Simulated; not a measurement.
# SnSe2: a closer look at a trial structure, part 2 of 2

Aim: for this structure of SnSe2, get its elastic tensor and see how the gap depends on the functional.

DFT PBE, scalar-relativistic, plane waves, PAW.

**4. Seeking the band edges over the whole zone (r2SCAN)**

File input.yaml:

```yaml
crystal:
  lattice:
    - [3.8703039189, 0.0035941564, -0.0022797348]
    - [1.9328939159, 3.353587289, 0.025199741]
    - [1.8707508438, 0.6839121723, 7.3990847698]
  atoms:
    - { symbol: Sn, position: [0.0, 0.0, 0.0] }
    - { symbol: Se, position: [0.7467673591, 0.7140581742, 0.7844069939] }
    - { symbol: Se, position: [0.2532326409, 0.2859418258, 0.2155930061] }
basis:
  ecutwfc: 500
kpoints:
  mp_grid: { grid: [8, 8, 4] }
  band_path: { path: [VBM, CBM], npoints: 2 }
hamiltonian:
  xc: r2scan
scf:
  occupations: { method: gaussian, width: 0.02 }
output:
  forces: false
  stress: false
  eigenvalues: true
checkpoint:
  read: start.run
  write: ck
  compress: false
  write_wavefunctions: false
  write_every: 100000
```

On the command line:

```
dft run input.yaml --threads 1 --pin off --max-ram 2560MiB --backend cpu --events-out ev --progress --plain --runs-dir out
```

Standard output, cut to the lines that bear on the results:

```text
[...]
SCF converged after 2 iterations
Free energy (F): -16996.130741 eV
[...]
E sigma→0 (E₀):  -16996.130741 eV
Fermi energy:    5.403133 eV
[...]
--- Band table (eV; the first three rows and the last of 132) ---
[...]
```

Wall time 40 s (1 thread of AMD EPYC 9R45 (Zen 5), shared host); peak memory 0.77 GiB.

start.run is the saved state of the run that this one goes on from.

**5. Levels beside the edges (r2SCAN)**

input.yaml, as its differences from that of step 4:

```diff
@@ -13,3 +13,2 @@
   mp_grid: { grid: [8, 8, 4] }
-  band_path: { path: [VBM, CBM], npoints: 2 }
 hamiltonian:
@@ -22,2 +21,35 @@
   eigenvalues: true
+  eigenstates:
+    kpoints:
+      - [0.132812, 0.132812, -0.268229]
+      - [0.14513156, 0.138964592, -0.262274215]
+      - [0.12049244, 0.126659408, -0.274183785]
+      - [0.132823441, 0.1434868, -0.26605204]
+      - [0.132800559, 0.1221372, -0.27040596]
+      - [0.132804743, 0.132892213, -0.244676982]
+      - [0.132819257, 0.132731787, -0.291781018]
+      - [0.141531334, 0.144710763, -0.262478988]
+      - [0.124092666, 0.120913237, -0.273979012]
+      - [0.141518113, 0.137219259, -0.247364539]
+      - [0.124105887, 0.128404741, -0.289093461]
+      - [0.132814958, 0.140416943, -0.250035865]
+      - [0.132809042, 0.125207057, -0.286422135]
+      - [0.139927117, 0.142573611, -0.249936371]
+      - [0.125696883, 0.123050389, -0.286521629]
+      - [0.5, 0.0, 0.5]
+      - [0.51231956, 0.006152592, 0.505954785]
+      - [0.48768044, -0.006152592, 0.494045215]
+      - [0.500011441, 0.0106748, 0.50217696]
+      - [0.499988559, -0.0106748, 0.49782304]
+      - [0.499992743, 8.0213e-05, 0.523552018]
+      - [0.500007257, -8.0213e-05, 0.476447982]
+      - [0.508719334, 0.011898763, 0.505750012]
+      - [0.491280666, -0.011898763, 0.494249988]
+      - [0.508706113, 0.004407259, 0.520864461]
+      - [0.491293887, -0.004407259, 0.479135539]
+      - [0.500002958, 0.007604943, 0.518193135]
+      - [0.499997042, -0.007604943, 0.481806865]
+      - [0.507115117, 0.009761611, 0.518292629]
+      - [0.492884883, -0.009761611, 0.481707371]
+    e_range: [-2.421462, 2.421462]
 checkpoint:
```

On the command line:

```
dft run input.yaml --threads 1 --pin off --max-ram 2560MiB --backend cpu --events-out ev --progress --plain --runs-dir out
```

Standard output, cut to the lines that bear on the results:

```text
Warning: RAYON_NUM_THREADS=1 ignored (pool sized by the plan → 1); use --threads N
[...]
Pseudopotentials: kind: paw
Pseudopotential: Sn, paw, valence charge 14, recommended cutoff 500 eV (meta_gga), Sn.paw
Pseudopotential: Se, paw, valence charge 16, recommended cutoff 500 eV (meta_gga), Se.paw
Functional definition: r2SCAN
[...]
Crystal: 3 atoms, lattice volume = 95.929 Å³
Basis set: ecut = 500 eV, 2409 PW (Γ), exchange–correlation on 120×120×240 points (64 copies of the dense FFT grid, shifted against one another)
Bands: 28, of which v1, the nominal top of the filled ones, is band 23 counted from 1 (22 counted from 0)
Symmetry: 2 space group operations
Space group: P-1 (ITA 2), of the structure as read, at distance tolerance 4.6e-5 Å
k-points: 132 of 256
[...]
Stability of the state it starts from, as read at its close in the unpolarized treatment: not read negative (Ritz values of 1 − χ₀K, real part plus size of imaginary part, from 0.94 to 1.1, by its mixing steps under the symmetry group of the SCF that read it)
[...]
SCF iter   1: F=—  HF=-16996.130741 eV  |F-HF|=—  |Δ(HF+E_count)|=         —  Δρ=2.93e-6  dr2=1.61e-8  dr2_τ=3.59e-10  ethr=1.74e-7  ⟨swp⟩=3.0  Hψ=25274  notcnv=0
[...]
SCF iter   2: F=-16996.130741 eV  HF=-16996.130741 eV  |F-HF|=2.91e-9  |Δ(HF+E_count)|=   5.95e-8  Δρ=1.25e-6  dr2=2.44e-9  dr2_τ=1.41e-10  ethr=3.49e-11  ⟨swp⟩=5.8  Hψ=13287  notcnv=0
[...]
NSCF: frozen V_eff on 30 k-points
SCF converged after 2 iterations
Free energy (F): -16996.130741 eV
[...]
E sigma→0 (E₀):  -16996.130741 eV
Fermi energy:    5.403133 eV
[...]
--- Band table (eV; the first three rows and the last of 132) ---
[...]
```

Wall time 13 s (1 thread of AMD EPYC 9R45 (Zen 5), shared host); peak memory 0.77 GiB.

The search puts the valence top at k = (0.133, 0.133, -0.268) and the conduction bottom at (0.500, 0.000, 0.500), 0.92 eV apart.

Effective masses from the curvature, by central differences over 0.02 1/Å, in electron masses along Cartesian directions (n/a: flat, of the wrong sign, or not an extremum):

```tsv
carrier	band	x	y	z	[110]	[101]	[011]	[111]
hole	23	0.61	0.27	10.45	1.12	1.17	0.53	1.62
electron	24	0.43	0.26	1.18	0.23	0.57	0.44	0.31
```

Spin-orbit coupling is left out. With atoms this heavy it splits and remixes the bands at the edges, so these masses, of holes above all, would change.

**6. Comparison of the levels of theory**

```tsv
level	gap (eV)	pressure (GPa)	CPU time	against the first
PBE	0.66	0.0	41 s	× 1
r2SCAN	0.92	-1.7	67 s	× 1.6
```

All at the geometry relaxed with the first.

**7. What came out**

This closing draws on all 2 parts.

| quantity | value |
| --- | --- |
| C11, C12, C44 (relaxed-ion) | 80, 20, 0 GPa |
| C33, C13, C66 (relaxed-ion) | 2, 1, 30 GPa |
| gap (r2SCAN) | 0.92 eV, indirect on the path |
| Bader charges (r2SCAN) | Sn +1.36, Se -0.68 e |
| gap over the zone (r2SCAN) | 0.92 eV, indirect |
| valence top, conduction bottom (fractional k) (r2SCAN) | (0.133, 0.133, -0.268), (0.500, 0.000, 0.500) |
| hole masses (r2SCAN) | 0.27 to 10.45 m0 along the directions sampled |
| electron masses (r2SCAN) | 0.23 to 1.18 m0 along the directions sampled |

In words: The gap runs from 0.66 eV with PBE to 0.92 eV with r2SCAN. At this fixed cell r2SCAN gives -1.7 GPa, so it would relax to a smaller volume. Layers here are held mostly by dispersion, which this level lacks, so their spacing and the stiffness across them are unreliable there.
